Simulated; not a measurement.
# ScRu3: from a guess to a relaxed structure, part 3 of 3

The task: take a trial cell of ScRu3 to zero force and stress.

DFT PBE, scalar-relativistic, plane waves, PAW. Earlier steps stand in the parts before.

## 4. Spin check on a coarse mesh

Input file input.yaml:

```yaml
crystal:
  lattice:
    - [4.4999482506, 0.0, 0.0]
    - [-2.2499741253, 3.8970695008, 0.0]
    - [0.0, 0.0, 4.6721371252]
  atoms:
    - { symbol: Sc, position: [0.0, 0.0, 0.5], spin: 1.0 }
    - { symbol: Ru, position: [0.3333333333, 0.6666666667, 0.5], spin: 1.0 }
    - { symbol: Ru, position: [0.6666666667, 0.3333333333, 0.5], spin: 1.0 }
    - { symbol: Ru, position: [0.0, 0.0, 0.0], spin: 1.0 }
basis:
  ecutwfc: 420
kpoints:
  mp_grid: { grid: [6, 6, 4] }
hamiltonian:
  xc: pbe
scf:
  occupations: { method: gaussian, width: 0.1 }
  lower_state_search: "off"
output:
  forces: true
  stress: true
  eigenvalues: true
  populations: true
magnetization:
  spin_polarized: true
```

On the command line:

```
dft run input.yaml --threads 1 --pin off --max-ram 2560MiB --backend cpu --events-out ev --progress --plain --runs-dir out
```

Standard output, cut to the lines that bear on the results:

```text
[...]
SCF converged after 20 iterations
Magnetization: 2.1782 μB (30.5891 up, 28.4109 down)
Absolute magnetization: 2.4138 μB (∫|ρ↑−ρ↓|, with the PAW one-centre terms)
Spin contamination: 0.0638 ħ² per cell (⟨S²⟩ above its minimum at these occupations)
[...]
        0.955216       0.000000       0.000000
        0.000000       0.955216       0.000000
        0.000000       0.000000       1.758192
  P = ⅓ Tr σ = 1.2229 GPa (12.229 kbar)
--- Band table (eV; the first three rows and the last of 42) ---
[...]
--- Löwdin populations: 4 sites ---
  site symbol       q [e]    m [muB]
     0     Sc     10.7619    -0.1139
     1     Ru     16.0358     0.4455
     2     Ru     16.0358     0.4455
     3     Ru     15.9676     1.4227
  spilling = 0.003373 (of n_electrons = 59.000000)
```

It took 25 s on 1 thread of Intel Xeon at 2.50GHz (Skylake/Cascade Lake), shared host; peak memory 0.45 GiB.

By site:

```csv
atom,moment in the atom's sphere (μB),Löwdin electrons
Sc1,-0.06,10.76
Ru2,0.40,16.04
Ru3,0.40,16.04
Ru4,1.14,15.97
```

The Löwdin counts miss 0.20 of the 59 electrons, which the atomic orbitals do not span, so they are no charges.

The same cell is solved with trial moments on Ru and Sc. The largest site moment that stays is 1.14 μB and the cell's total 2.18 μB. The workflow keeps spin only above 0.25 μB on a site, so spin is kept from here on.

## 5. Final relaxation

The end of the coarse run is made exact in the group found at a tolerance of 0.06 Å and reduced to its primitive cell.

Input file input.yaml:

```yaml
crystal:
  lattice:
    - [4.4999482506, 0.0, 0.0]
    - [-2.2499741253, 3.8970695008, 0.0]
    - [0.0, 0.0, 4.6721371252]
  atoms:
    - { symbol: Sc, position: [0.0, 0.0, 0.5] }
    - { symbol: Ru, position: [0.3333333333, 0.6666666667, 0.5], spin: 0.44 }
    - { symbol: Ru, position: [0.6666666667, 0.3333333333, 0.5], spin: 0.44 }
    - { symbol: Ru, position: [0.0, 0.0, 0.0], spin: 1.26 }
basis:
  ecutwfc: 420
kpoints:
  mp_grid: { grid: [12, 12, 10] }
hamiltonian:
  xc: pbe
scf:
  occupations: { method: gaussian, width: 0.1 }
output:
  forces: true
  stress: true
  eigenvalues: true
  populations: true
  write_density: true
  write_potential: true
  elf: true
  volumetric_format: npy
magnetization:
  spin_polarized: true
relax:
  adjacent_minimum: "off"
  f_tol: 0.01
  max_steps: 80
  cell: { stress_tol: 0.05 }
```

On the command line:

```
dft run input.yaml --threads 1 --pin off --max-ram 2560MiB --backend cpu --events-out ev --progress --plain --runs-dir out
```

Standard output:

```text
Warning: RAYON_NUM_THREADS=1 ignored (pool sized by the plan → 1); use --threads N
[... 9 set-up lines as earlier in the session ...]
Crystal: 4 atoms, lattice volume = 81.933 Å³
Basis set: ecut = 420 eV, 1617 PW (Γ), exchange–correlation on 64×64×64 points (8 copies of the dense FFT grid, shifted against one another)
Bands: 37, of which v1, the nominal top of the filled ones, is band 30 counted from 1 (29 counted from 0)
[... 1 set-up line as earlier in the session ...]
Space group: P6/mmm (ITA 191), of the structure as read, at distance tolerance 4.3e-5 Å
Magnetic group: BNS 191.233 (UNI 1463), of the structure as read, at distance tolerance 4.3e-5 Å
k-points: 114 of 1440
[... 5 set-up lines as earlier in the session ...]
Initial density: superposition of atomic densities (chi_scale 0.1, normalization cell, long waves kept (reshape's long-wave potential 0.00 eV rms))
Starting moments: Σ|m| = 2.14 μB on 3 of 4 sites
[... 2 set-up lines as earlier in the session ...]
SCF iter   1: F=—  HF=-19771.789238 eV  |F-HF|=—  |Δ(HF+E_count)|=         —  Δρ=8.71e-2 (↑8.54e-2 ↓8.71e-2)  dr2=4.46e1  dr2_m=9.81e-2  M=1.574 μB ∫|m|=1.801 μB  β_m=0.30  ethr=3.10e-3  ⟨swp⟩=4.7  Hψ=28200  notcnv=0
Mixer restart at iter 1: flushing history
preconditioner: auto → Kerker (q_TF=auto, 2.583 Å⁻¹)  [metal: Δε(μ)=0.008 eV  Ē_g=3.723 eV  σ=0.100 eV  W_gap=0.05  n_scr=20 (ndim 8)  ℏωp=21.3 eV  f_vac=0.001  D(μ)=5.75/eV (n_scr^D=70)]
spin=Collinear: Kerker preconditioning applied to the charge; magnetization (m = ρ↑ − ρ↓) channel mixes plain (no charge-response kernel on spin).
SCF iter   2: F=—  HF=-19766.464302 eV  |F-HF|=—  |Δ(HF+E_count)|=    5.32e0  Δρ=3.41e-2 (↑2.97e-2 ↓3.41e-2)  dr2=5.74e0  dr2_m=5.01e-2  M=1.675 μB ∫|m|=1.842 μB  β_m=0.37  ethr=3.10e-3  ⟨swp⟩=3.0  Hψ=18402  notcnv=0  defer=307
SCF iter   3: F=—  HF=-19765.287791 eV  |F-HF|=—  |Δ(HF+E_count)|=    1.18e0  Δρ=1.59e-2 (↑1.24e-2 ↓1.59e-2)  dr2=8.51e-1  dr2_m=2.28e-2  M=1.717 μB ∫|m|=1.876 μB  β_m=0.57  ethr=3.10e-3  ⟨swp⟩=2.6  Hψ=13960  notcnv=0  defer=301
SCF iter   4: F=—  HF=-19765.419350 eV  |F-HF|=—  |Δ(HF+E_count)|=   1.32e-1  Δρ=7.58e-3 (↑7.58e-3 ↓6.42e-3)  dr2=2.11e-1  dr2_m=4.10e-3  M=1.761 μB ∫|m|=1.935 μB  β_m=0.74  ethr=1.44e-3  ⟨swp⟩=2.5  Hψ=13329  notcnv=0  defer=295
SCF iter   5: F=—  HF=-19765.462771 eV  |F-HF|=—  |Δ(HF+E_count)|=         —  Δρ=5.71e-3 (↑5.71e-3 ↓4.58e-3)  dr2=2.11e-2  dr2_m=1.65e-2  M=2.073 μB ∫|m|=2.260 μB  β_m=0.74  ethr=3.57e-4  ⟨swp⟩=2.1  Hψ=13695  notcnv=0  defer=296
Mixer restart at iter 5: flushing history
SCF iter   6: F=—  HF=-19765.460527 eV  |F-HF|=—  |Δ(HF+E_count)|=   2.24e-3  Δρ=3.12e-3 (↑3.12e-3 ↓3.00e-3)  dr2=8.52e-3  dr2_m=5.87e-3  M=2.171 μB ∫|m|=2.373 μB  β_m=0.87  ethr=3.57e-5  ⟨swp⟩=1.6  Hψ=9839  notcnv=0  defer=295
SCF iter   7: F=—  HF=-19765.461321 eV  |F-HF|=—  |Δ(HF+E_count)|=   7.94e-4  Δρ=9.78e-4 (↑9.78e-4 ↓6.17e-4)  dr2=1.67e-3  dr2_m=2.05e-4  M=2.283 μB ∫|m|=2.508 μB  β_m=0.85  ethr=1.44e-5  ⟨swp⟩=2.0  Hψ=12708  notcnv=0  defer=295
SCF iter   8: F=—  HF=-19765.461229 eV  |F-HF|=—  |Δ(HF+E_count)|=   9.14e-5  Δρ=3.42e-4 (↑3.03e-4 ↓3.42e-4)  dr2=3.05e-4  dr2_m=4.36e-5  M=2.299 μB ∫|m|=2.532 μB  β_m=0.93  ethr=2.83e-6  ⟨swp⟩=2.0  Hψ=12533  notcnv=0  defer=295
SCF iter   9: F=—  HF=-19765.461282 eV  |F-HF|=—  |Δ(HF+E_count)|=   5.24e-5  Δρ=1.30e-4 (↑1.30e-4 ↓1.13e-4)  dr2=5.39e-5  dr2_m=4.11e-6  M=2.298 μB ∫|m|=2.532 μB  β_m=0.96  ethr=5.16e-7  ⟨swp⟩=2.0  Hψ=11376  notcnv=0  defer=295
SCF iter  10: F=—  HF=-19765.461416 eV  |F-HF|=—  |Δ(HF+E_count)|=   1.35e-4  Δρ=5.17e-5 (↑5.17e-5 ↓3.61e-5)  dr2=3.57e-6  dr2_m=8.10e-7  M=2.300 μB ∫|m|=2.535 μB  β_m=0.98  ethr=9.13e-8  ⟨swp⟩=2.0  Hψ=11283  notcnv=0  defer=295
SCF iter  11: F=—  HF=-19765.461417 eV  |F-HF|=—  |Δ(HF+E_count)|=   1.09e-6  Δρ=2.19e-5 (↑1.99e-5 ↓2.19e-5)  dr2=6.36e-7  dr2_m=2.54e-7  M=2.300 μB ∫|m|=2.534 μB  β_m=0.99  ethr=6.04e-9  ⟨swp⟩=2.0  Hψ=14619  notcnv=0  defer=295
SCF iter  12: F=—  HF=-19765.461418 eV  |F-HF|=—  |Δ(HF+E_count)|=   8.68e-8  Δρ=7.79e-6 (↑7.79e-6 ↓4.71e-6)  dr2=8.13e-8  dr2_m=1.02e-8  M=2.299 μB ∫|m|=2.533 μB  β_m=1.00  ethr=1.08e-9  ⟨swp⟩=2.0  Hψ=11825  notcnv=0  defer=295
SCF iter  13: F=—  HF=-19765.461418 eV  |F-HF|=—  |Δ(HF+E_count)|=   4.60e-8  Δρ=4.11e-6 (↑4.11e-6 ↓3.16e-6)  dr2=1.89e-8  dr2_m=7.97e-9  M=2.299 μB ∫|m|=2.533 μB  β_m=1.00  ethr=1.38e-10  ⟨swp⟩=2.0  Hψ=14804  notcnv=0  defer=295
SCF iter  14: F=—  HF=-19765.461418 eV  |F-HF|=—  |Δ(HF+E_count)|=   2.62e-9  Δρ=6.67e-7 (↑6.67e-7 ↓4.99e-7)  dr2=8.33e-10  dr2_m=1.22e-10  M=2.299 μB ∫|m|=2.533 μB  β_m=1.00  ethr=3.20e-11  ⟨swp⟩=2.0  Hψ=11469  notcnv=0  defer=295
SCF iter  15: F=-19765.461418 eV  HF=-19765.461418 eV  |F-HF|=3.35e-9  |Δ(HF+E_count)|=  2.26e-10  Δρ=1.18e-6 (↑3.20e-7 ↓1.18e-6)  dr2=3.72e-9  dr2_m=2.00e-10  M=2.299 μB ∫|m|=2.533 μB  ethr=1.41e-12  ⟨swp⟩=9.9  Hψ=50391  notcnv=0
SCF 1 converged in 15 iterations: F = -19765.461418 eV  dr2 = 3.72e-9
relax step   1: F+E_penalty+E_count = -19765.46141757 eV  Δ(F+E_penalty+E_count) = +0.000e0 eV  max|allowed force component| = 5.089e-17 eV/Å  Δτ_max = 0.0000 Å  P = +1.450 GPa  Ω = 81.933 Å³  (15 SCF iters, dr2 threshold 1.00e-7 eV, accepted)
[... 19 lines left out ...]
relax step   2: F+E_penalty+E_count = -19765.46878589 eV  Δ(F+E_penalty+E_count) = -7.368e-3 eV  max|allowed force component| = 3.099e-16 eV/Å  Δτ_max = 0.0000 Å  P = +0.016 GPa  Ω = 83.254 Å³  energy of the carried Pulay correction = -3.628e-4 eV  (11 SCF iters, dr2 threshold 4.00e-7 eV, accepted)
[... 15 lines left out ...]
relax step   3: F+E_penalty+E_count = -19765.47020883 eV  Δ(F+E_penalty+E_count) = -1.423e-3 eV  max|allowed force component| = 2.776e-17 eV/Å  Δτ_max = 0.0000 Å  P = -0.024 GPa  Ω = 83.453 Å³  energy of the carried Pulay correction = -4.085e-4 eV  (10 SCF iters, dr2 threshold 4.00e-7 eV, accepted)
[... 14 lines left out ...]
relax step   4: F+E_penalty+E_count = -19765.47025824 eV  Δ(F+E_penalty+E_count) = -4.941e-5 eV  max|allowed force component| = 4.626e-17 eV/Å  Δτ_max = 0.0000 Å  P = +0.001 GPa  Ω = 83.468 Å³  energy of the carried Pulay correction = -4.105e-4 eV  (10 SCF iters, dr2 threshold 4.41e-8 eV, accepted)
[... 12 lines left out ...]
relax step   5: F+E_penalty+E_count = -19765.47064044 eV  Δ(F+E_penalty+E_count) = -3.822e-4 eV  max|allowed force component| = 6.939e-18 eV/Å  Δτ_max = 0.0000 Å  P = -0.004 GPa  Ω = 83.468 Å³  stress off target by 4.48e-3 GPa  SCF on the basis re-selected at this cell (its energy is not comparable with the rows above)  (9 SCF iters)
basis re-selected at this cell: Δ(F+E_penalty+E_count) = -3.822e-4 eV, ΔP = -0.005 GPa vs the last step (what re-selecting the basis moved, of the pressure what is left beyond the Pulay correction that the steps carried, after the strain that the cell walked since its last selection, with what the two solves' SCF thresholds leave and, on support functions, any second-order correction that the steps lacked; it is no measure of the basis error at this ecutwfc). This SCF's stress stands 4.48e-3 GPa from its target on what of the cell is left free (relax.cell.stress_tol is 5.00e-2 GPa) and its largest allowed force component is 6.94e-18 eV/Å (relax.f_tol is 1.00e-2 eV/Å): within both
SCF converged after 9 iterations
Magnetization: 2.3857 μB (30.6929 up, 28.3071 down)
Absolute magnetization: 2.6396 μB (∫|ρ↑−ρ↓|, with the PAW one-centre terms)
Spin contamination: 0.0693 ħ² per cell (⟨S²⟩ above its minimum at these occupations)
Per-site moments (μB) at R_I (Å): [(-0.06891492018024738, 0.9768429249721352), (0.45822856502639914, 1.074340963977285), (0.45822856502639914, 1.074340963977285), (1.223014799156416, 0.9768429249721352)]
Free energy (F): -19765.470640 eV
Harris-Foulkes:  -19765.470640 eV  (|F-HF|=7.28e-12)
Internal energy: -19765.443122 eV  (E = F + TS)
E sigma→0 (E₀):  -19765.456881 eV
Entropy (-TS):   -0.027518 eV (-6.880 meV/atom)
Fermi energy:    12.566950 eV
--- Per-component energies (eV) ---
  E_band       = -758.237060
  E_kinetic    = 1811.466696
  E_local      = -7020.350412  (includes V_loc(G=0)·N_el)
  E_nonlocal   = 1127.027127
  E_hartree    = 2477.320566
  E_xc         = -670.837609
  E_vxc        = -839.594889  (∫ρ·V_xc dr)
  E_paw        = -11344.544335  (= ΣΔE_a)
  E_vpaw       = -791.426283  (= ΣTr[D̂ρ^β])
  E_aug_tail   = -0.000545  (compensation charges beyond the density's cutoff)
  E_ewald      = -6145.524609
  E_smearing   = -0.027518  (= −TS)
  E_closure    = 0.000000  (closes the sum)
  Σ components = -19765.470640   (vs F -19765.470640, Δ=0.00e0)
--- Forces (eV/Å), atoms counted from 1 ---
  atom   1  Sc     0.00000000    -0.00000000     0.00000000
  atom   2  Ru     0.00000000     0.00000000    -0.00000000
  atom   3  Ru     0.00000000     0.00000000     0.00000000
  atom   4  Ru     0.00000000     0.00000000     0.00000000
  max |Σ_I F_I| component: 1.68e-29 eV/Å
--- Stress (GPa, compression-positive) ---
       -0.004485      -0.000000       0.000000
       -0.000000      -0.004485      -0.000000
        0.000000      -0.000000      -0.003344
  P = ⅓ Tr σ = -0.0041 GPa (-0.041 kbar)
--- Band table (eV; the first three rows and the last of 228) ---
  k-point 0 ↑: bands = ["-59.9170", "-59.7898", "-59.6979", "-35.3261", "-30.1564", "-30.1564", "-29.9131", "-29.8704", "-29.8704", "-29.7928", "-29.6751", "-29.6751", "-29.6637", "-14.1322", "-14.1322", "-14.0197", "7.3081", "9.3617", "9.9291", "9.9291", "10.0025", "10.4102", "10.4102", "10.5213", "10.5213", "10.7755", "10.7755", "11.2067", "11.2067", "12.2376", "12.8573", "12.8573", "14.6048", "14.6048", "14.7262", "15.6519", "17.5965"]
[... 3 lines left out ...]
--- Relaxed structure (4 steps of the walk, 4 accepted, 1 SCFs on fresh bases) ---
  F+E_penalty+E_count = -19765.47064044 eV   max|allowed force component| = 6.939e-18 eV/Å   (the final SCF, on the basis selected at the relaxed cell)
  cell:  # Å, volume = 83.4678 Å³
    - [4.511062143663475, 0.0, 0.0]
    - [-2.2555310718317374, 3.906694414462856, 0.0]
    - [0.0, 0.0, 4.73620812107702]
  atoms:
    - { symbol: Sc, position: [6.120726884272728e-36, -4.83903713677107e-35, 0.5000000000000001] }
    - { symbol: Ru, position: [0.33333333333333337, 0.6666666666666669, 0.5000000000000001] }
    - { symbol: Ru, position: [0.6666666666666667, 0.33333333333333337, 0.5000000000000001] }
    - { symbol: Ru, position: [2.9727200695067955e-35, -1.5443735542886397e-35, 0.0] }
--- Löwdin populations: 4 sites ---
  site symbol       q [e]    m [muB]
     0     Sc     10.7538    -0.1214
     1     Ru     16.0420     0.5094
     2     Ru     16.0420     0.5094
     3     Ru     15.9644     1.5102
  spilling = 0.003354 (of n_electrons = 59.000000)
```

Wall time 7.6 min (1 thread of Intel Xeon at 2.50GHz (Skylake/Cascade Lake), shared host); peak memory 0.8 GiB.

Step by step:

| step | energy from step 1 (eV/cell) | largest force component (eV/Å) | pressure (GPa) | volume (Å³) |
| --- | --- | --- | --- | --- |
| 1 | 0.0000 | 0.0000 | 1.45 | 81.93 |
| 2 | -0.0074 | 0.0000 | 0.02 | 83.25 |
| 3 | -0.0088 | 0.0000 | -0.02 | 83.45 |
| 4 | -0.0088 | 0.0000 | 0.00 | 83.47 |
| 5 | -0.0092 | 0.0000 | 0.00 | 83.47 |

Step 1 is the start. Step 5 repeats the geometry before it on a plane-wave basis chosen anew for that cell, so its energy need not be comparable with the rows above.

|  | before | after | change |
| --- | --- | --- | --- |
| a (Å) | 4.500 | 4.511 | +0.2 % |
| b (Å) | 4.500 | 4.511 | +0.2 % |
| c (Å) | 4.672 | 4.736 | +1.4 % |
| volume (Å³/atom) | 20.48 | 20.87 | +1.9 % |
| shortest distance (Å) | 2.336 | 2.368 | +1.4 % |
| space group (0.01 Å) | P6/mmm | P6/mmm | same |

Forces and stress were held to the start's 24 operations: a distortion of lower symmetry was not tested.

Per atom:

```csv
atom,moment in the atom's sphere (μB),Löwdin electrons
Sc1,-0.07,10.75
Ru2,0.46,16.04
Ru3,0.46,16.04
Ru4,1.22,15.96
```

The Löwdin counts miss 0.20 of the 59 electrons, which the atomic orbitals do not span, so they are no charges.

Density in a lattice plane of the grid's cell (edges 4.51 and 4.51 Å, at 0.500 of the third edge), which holds Sc and Ru.

Values in e/Å³, 12 rows by 12 columns:
```
 6.13  2.59  0.49  0.32  0.51  0.80  0.79  0.51  0.32  0.49  2.57  6.11
 1.62  0.49  0.35  0.83  2.63  3.89  2.51  0.80  0.34  0.46  1.52  2.57
 0.32  0.32  0.83  4.11  8.11  8.10  3.95  0.82  0.32  0.31  0.46  0.49
 0.31  0.51  2.63  8.11 10.02  8.04  2.69  0.54  0.32  0.32  0.34  0.32
 0.41  0.80  3.89  8.10  8.04  4.04  0.94  0.44  0.54  0.82  0.80  0.51
 0.46  0.79  2.51  3.95  2.69  0.94  0.51  0.94  2.69  3.95  2.51  0.79
 0.41  0.51  0.80  0.82  0.54  0.44  0.94  4.04  8.04  8.10  3.89  0.80
 0.31  0.32  0.34  0.32  0.32  0.54  2.69  8.04 10.02  8.11  2.63  0.51
 0.32  0.49  0.46  0.31  0.32  0.82  3.95  8.10  8.11  4.11  0.83  0.32
 1.62  2.57  1.52  0.46  0.34  0.80  2.51  3.89  2.63  0.83  0.35  0.49
 6.13  6.11  2.57  0.49  0.32  0.51  0.79  0.80  0.51  0.32  0.49  2.59
 7.50  6.13  1.62  0.32  0.31  0.41  0.46  0.41  0.31  0.32  1.62  6.13
```
Columns run along the first of these edges and rows up along the second, over one cell in 12 and 12 even steps from the bottom left corner. Atoms in the plane (fractional): Sc at (0.00, 1.00), Ru at (0.33, 0.67), Ru at (0.67, 0.33).

ELF in the same plane.

Values, 12 rows by 12 columns:
```
0.54 0.71 0.19 0.23 0.30 0.33 0.32 0.29 0.23 0.19 0.71 0.57
0.58 0.19 0.20 0.34 0.56 0.63 0.56 0.34 0.19 0.18 0.60 0.71
0.15 0.23 0.34 0.63 0.58 0.60 0.63 0.34 0.24 0.14 0.18 0.19
0.33 0.30 0.56 0.58 0.24 0.58 0.55 0.31 0.33 0.24 0.19 0.23
0.32 0.33 0.63 0.60 0.58 0.61 0.35 0.31 0.31 0.34 0.34 0.29
0.29 0.32 0.56 0.63 0.55 0.35 0.28 0.35 0.55 0.63 0.56 0.32
0.32 0.29 0.34 0.34 0.31 0.31 0.35 0.61 0.58 0.60 0.63 0.33
0.33 0.23 0.19 0.24 0.33 0.31 0.55 0.58 0.24 0.58 0.56 0.30
0.15 0.19 0.18 0.14 0.24 0.34 0.63 0.60 0.58 0.63 0.34 0.23
0.58 0.71 0.60 0.18 0.19 0.34 0.56 0.63 0.56 0.34 0.20 0.19
0.54 0.57 0.71 0.19 0.23 0.29 0.32 0.33 0.30 0.23 0.19 0.71
0.00 0.54 0.58 0.15 0.33 0.32 0.29 0.32 0.33 0.15 0.58 0.54
```
Columns run along the first of these edges and rows up along the second, over one cell in 12 and 12 even steps from the bottom left corner. Atoms in the plane (fractional): Sc at (0.00, 1.00), Ru at (0.33, 0.67), Ru at (0.67, 0.33).

Both are smooth fields of the valence electrons: close to the nuclei they are not physical.

Spin density (up less down) in a lattice plane of the grid's cell (edges 4.51 and 4.51 Å, at 0.500 of the third edge), which holds Sc and Ru.

Ten even steps from ' ' (-0.06 e/Å³) to '@' (0.26 e/Å³):
```
    ........................................    
  ............::::::::::::::::..............    
..........::::----========--::::................
........::::--++********++==::::................
......::::==****########**==::::................
......::--**####@@%%####++--::..................
....::--++**##@@@@%%##**==::....................
....::--++**########**==::::......::::::::::....
....::--++**####**++==::......::::--------::::..
....::--==++**++==--::......::--==++**++==--::..
....::::--------::::......::==++**####**++--::..
......::::::::::......::::==**########**++--::..
......................::==**##%%@@@@##**++--::..
....................::--++####%%@@####**--::....
..................::::==**########****==::::....
..................::::==++********++--::::......
..................::::--========----::::........
      ..............::::::::::::::::............
      ........................................  
      ......................................    
```
Columns run along the first of these edges and rows up along the second, over one cell in 24 and 20 even steps from the bottom left corner. Atoms in the plane (fractional): Sc at (0.00, 1.00), Ru at (0.33, 0.67), Ru at (0.67, 0.33).

## 6. Outcome

This closing draws on all 3 parts. Changes of volume or cell count from the first structure of part 1.

| quantity | value |
| --- | --- |
| symmetry at the end (tolerance 0.05 Å) | space group P6/mmm (No. 191) |
| conventional cell | a = 4.511 Å, b = 4.511 Å, c = 4.736 Å, α = 90.00°, β = 90.00°, γ = 120.00° |
| volume | 20.87 Å³/atom |
| energy over the elements | +1.61 eV/atom |
| gap on the mesh | none (metal) |
| total moment | 2.39 μB/cell |

What this shows: The space group P6/mmm (No. 191) is kept, and the volume per atom grows by 23.7 % from the first guess. The formation energy is positive, so the separate elements lie lower. No finished test with a distortion of lower symmetry is shown, so the end may be a saddle point. Other magnetic orders were not searched.
